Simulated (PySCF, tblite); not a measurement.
# C9H6O2: changes of charge, part 2 of 2

tblite 0.8.0 and PySCF 2.14.0. Atoms count from 0.

## (12) Single point (C9H6O2): wB97X-D3(BJ)/ma-def2-SVP in acetonitrile

Geometry: PBE0-D3(BJ)/def2-SVP.

What the job is given:

```
{"job": {"kind": "sp", "xc": "wB97X", "basis": "ma-def2-SVP", "d3": "d3bj", "grid": 2, "solvent": "acetonitrile"}, "charge": 0, "multiplicity": 1}
O     -3.178783    -2.064144    -0.017011
C     -2.321703    -1.227848    -0.008367
C     -2.530660     0.215945     0.054262
C     -1.494839     1.082345     0.074633
C     -0.139236     0.600183     0.028715
C      0.993534     1.430891     0.050355
C      2.267734     0.887633     0.001211
C      2.428275    -0.502360    -0.074336
C      1.324961    -1.345228    -0.096957
C      0.044707    -0.792865    -0.042434
O     -1.005227    -1.639902    -0.058682
H     -3.571466     0.538929     0.087000
H     -1.669960     2.160545     0.126589
H      0.851778     2.512934     0.108419
H      3.143361     1.538979     0.021091
H      3.431397    -0.932491    -0.115372
H      1.425505    -2.429906    -0.155416
```

Log:

```text
final grid: 155520 points
cycle   1  E = -496.8761642904  dE = -1.937e-03  |g| = 3.881e-02  |ddm| = 1.900e+00
cycle   2  E = -496.8763118050  dE = -1.475e-04  |g| = 3.916e-02  |ddm| = 4.678e-01
cycle   3  E = -496.8766147861  dE = -3.030e-04  |g| = 7.457e-03  |ddm| = 1.418e-01
cycle   4  E = -496.8766428878  dE = -2.810e-05  |g| = 3.826e-03  |ddm| = 1.100e-01
cycle   5  E = -496.8766493484  dE = -6.461e-06  |g| = 9.638e-04  |ddm| = 4.808e-02
cycle   6  E = -496.8766500943  dE = -7.459e-07  |g| = 4.343e-04  |ddm| = 9.875e-03
cycle   7  E = -496.8766502835  dE = -1.892e-07  |g| = 2.048e-04  |ddm| = 4.548e-03
cycle   8  E = -496.8766503172  dE = -3.369e-08  |g| = 6.298e-05  |ddm| = 1.421e-03
cycle   9  E = -496.8766503208  dE = -3.553e-09  |g| = 2.625e-05  |ddm| = 5.023e-04
converged SCF energy = -496.8766503208
```

Wall time 18 s (1 thread of Arm Neoverse V2, shared host); peak memory 1.4 GiB.

## (13) Single point (C₉H₆O₂+ (doublet), O=C1[CH]C=c2ccccc2=[O+]1): wB97X-D3(BJ)/ma-def2-SVP in acetonitrile

Geometry: PBE0-D3(BJ)/def2-SVP.

What the job is given:

```
{"job": {"kind": "sp", "xc": "wB97X", "basis": "ma-def2-SVP", "d3": "d3bj", "grid": 2, "solvent": "acetonitrile"}, "charge": 1, "multiplicity": 2}
O     -3.141890    -2.079975     0.021752
C     -2.311082    -1.228249     0.025979
C     -2.534906     0.209348     0.076651
C     -1.492796     1.094858     0.075182
C     -0.156709     0.619963     0.022046
C      0.972740     1.458904     0.016707
C      2.236114     0.906393    -0.037471
C      2.416256    -0.513317    -0.089753
C      1.343700    -1.369810    -0.085409
C      0.048625    -0.817291    -0.029468
O     -0.967190    -1.644324    -0.024628
H     -3.580131     0.523722     0.114690
H     -1.679151     2.171570     0.114657
H      0.835328     2.541496     0.056243
H      3.116421     1.553284    -0.041418
H      3.430849    -0.917303    -0.133900
H      1.452252    -2.455111    -0.124437
```

Log:

```text
final grid: 155520 points
cycle   1  E = -496.6252123301  dE = -1.910e-03  |g| = 3.983e-02  |ddm| = 1.495e+00
cycle   2  E = -496.6252176561  dE = -5.326e-06  |g| = 4.409e-02  |ddm| = 2.490e-01
cycle   3  E = -496.6259870745  dE = -7.694e-04  |g| = 6.434e-03  |ddm| = 1.412e-01
cycle   4  E = -496.6260420569  dE = -5.498e-05  |g| = 3.960e-03  |ddm| = 6.696e-02
cycle   5  E = -496.6260664224  dE = -2.437e-05  |g| = 1.647e-03  |ddm| = 3.236e-02
cycle   6  E = -496.6260775309  dE = -1.111e-05  |g| = 1.129e-03  |ddm| = 8.862e-03
cycle   7  E = -496.6260830750  dE = -5.544e-06  |g| = 5.632e-04  |ddm| = 8.801e-03
cycle   8  E = -496.6260847659  dE = -1.691e-06  |g| = 3.193e-04  |ddm| = 4.236e-03
cycle   9  E = -496.6260853344  dE = -5.685e-07  |g| = 1.718e-04  |ddm| = 3.185e-03
cycle  10  E = -496.6260854930  dE = -1.586e-07  |g| = 1.057e-04  |ddm| = 1.219e-03
cycle  11  E = -496.6260855519  dE = -5.895e-08  |g| = 6.883e-05  |ddm| = 7.150e-04
cycle  12  E = -496.6260855804  dE = -2.852e-08  |g| = 5.447e-05  |ddm| = 5.081e-04
cycle  13  E = -496.6260855936  dE = -1.319e-08  |g| = 3.789e-05  |ddm| = 2.772e-04
cycle  14  E = -496.6260856035  dE = -9.882e-09  |g| = 3.011e-05  |ddm| = 2.876e-04
converged SCF energy = -496.6260856035
```

Run time: 40 s. Hardware: 1 thread of Arm Neoverse V2, shared host; peak memory 1.3 GiB.

## (14) Changes of charge: wB97X-D3(BJ)/ma-def2-SVP

This step combines the energies above: geometries from PBE0-D3(BJ)/def2-SVP, zero-point and thermal terms from GFN2-xTB.

What the job is given:

```
{"job": {"kind": "rx", "dirs": [1], "geom": {"xc": "PBE0", "basis": "def2-SVP", "d3": "d3bj", "grid": 1}, "level": {"xc": "wB97X", "basis": "ma-def2-SVP", "d3": "d3bj", "solvents": ["acetonitrile"]}}, "charge": 0, "multiplicity": 1}
O     -3.178783    -2.064144    -0.017011
C     -2.321703    -1.227848    -0.008367
C     -2.530660     0.215945     0.054262
C     -1.494839     1.082345     0.074633
C     -0.139236     0.600183     0.028715
C      0.993534     1.430891     0.050355
C      2.267734     0.887633     0.001211
C      2.428275    -0.502360    -0.074336
C      1.324961    -1.345228    -0.096957
C      0.044707    -0.792865    -0.042434
O     -1.005227    -1.639902    -0.058682
H     -3.571466     0.538929     0.087000
H     -1.669960     2.160545     0.126589
H      0.851778     2.512934     0.108419
H      3.143361     1.538979     0.021091
H      3.431397    -0.932491    -0.115372
H      1.425505    -2.429906    -0.155416
```

Output (the driver's rows laid out field by field):

```text
ionisation and electron attachment, wB97X-D3(BJ)/ma-def2-SVP // PBE0-D3(BJ)/def2-SVP

row 1
  change                  oxidation
  charge                  1
  multiplicity            2
  vertical_ev             8.968
  vertical_s2             0.812
  formula                 C9H6O2
  smiles                  O=C1[CH]C=c2ccccc2=[O+]1
  kept                    yes
  pieces                  1
  point_group             Cs
  adiabatic_electronic_ev 8.8304
  adiabatic_ev            8.7277
  free_energy_ev          8.6896
  s2                      0.821
  bonds_moved             4 9 1.407 1.453; 9 10 1.349 1.31; 6 7 1.401 1.432; 1 10 1.38 1.408
  spin_on                 2 C 0.338; 4 C 0.267; 0 O 0.236; 6 C 0.235
  charge_moved            0 O 0.166; 2 C 0.107; 9 C 0.101; 6 C 0.101
  vertical_back_ev        8.6746
  relaxation_parent_ev    0.1558
  relaxation_ion_ev       0.1376
  reorganisation_ev       0.2934
  solution                solvent acetonitrile, absolute_potential_v 6.6774, solvation_parent_kj -36.14, solvation_ion_kj -230.28
```

It took 9.7 min on 1 thread of Arm Neoverse V2, shared host; peak memory 1.3 GiB.

Energy taken up on oxidation, or given off on reduction (eV; adiabatic with zero-point energy):

| change | product | vertical | adiabatic | free energy | reorganisation | ⟨S²⟩ |
| --- | --- | --- | --- | --- | --- | --- |
| oxidation (multiplicity 2) | O=C1[CH]C=c2ccccc2=[O+]1 | 8.97 | 8.73 | 8.69 | 0.29 | 0.82 |

On oxidation to multiplicity 2 charge changes most on O0 (+0.17 e), C2 (+0.11 e), C9 (+0.10 e); the spin sits on C2 (0.34), C4 (0.27), O0 (0.24); the bond C4–C9 goes from 1.407 to 1.453 Å; the absolute potential is 6.68 V in acetonitrile.

## (15) Results

What follows sums up all 2 parts.

| quantity | value |
| --- | --- |
| strongest single infrared mode (GFN2-xTB) | 1745 cm⁻¹, 779 km/mol |
| zero-point energy (GFN2-xTB) | 77.2 kcal/mol |
| point group | Cs |
| rotational constants (main isotopes) | 2.84, 0.89, 0.68 GHz |
| ionisation energy (wB97X-D3(BJ)/ma-def2-SVP) | vertical 8.97 eV, adiabatic 8.73 eV |

What this shows: All 45 modes are real, so the xTB geometry is a minimum. The strongest single mode, at 1745 cm⁻¹, moves mainly C1 and O0. Unscaled tight-binding wavenumbers are off by several per cent, some by more. Its intensities can rank the bands wrongly. Over 4 steps the energy fell by 0.036 eV; of the close pairs, C7–H15 changed most, 1.079 to 1.092 Å (PBE0/def2-SVP). At wB97X-D3(BJ)/ma-def2-SVP, relaxation with the zero-point term after oxidation moves the energy taken up from 8.97 eV (vertical) to 8.73 eV (adiabatic, with zero-point energy).
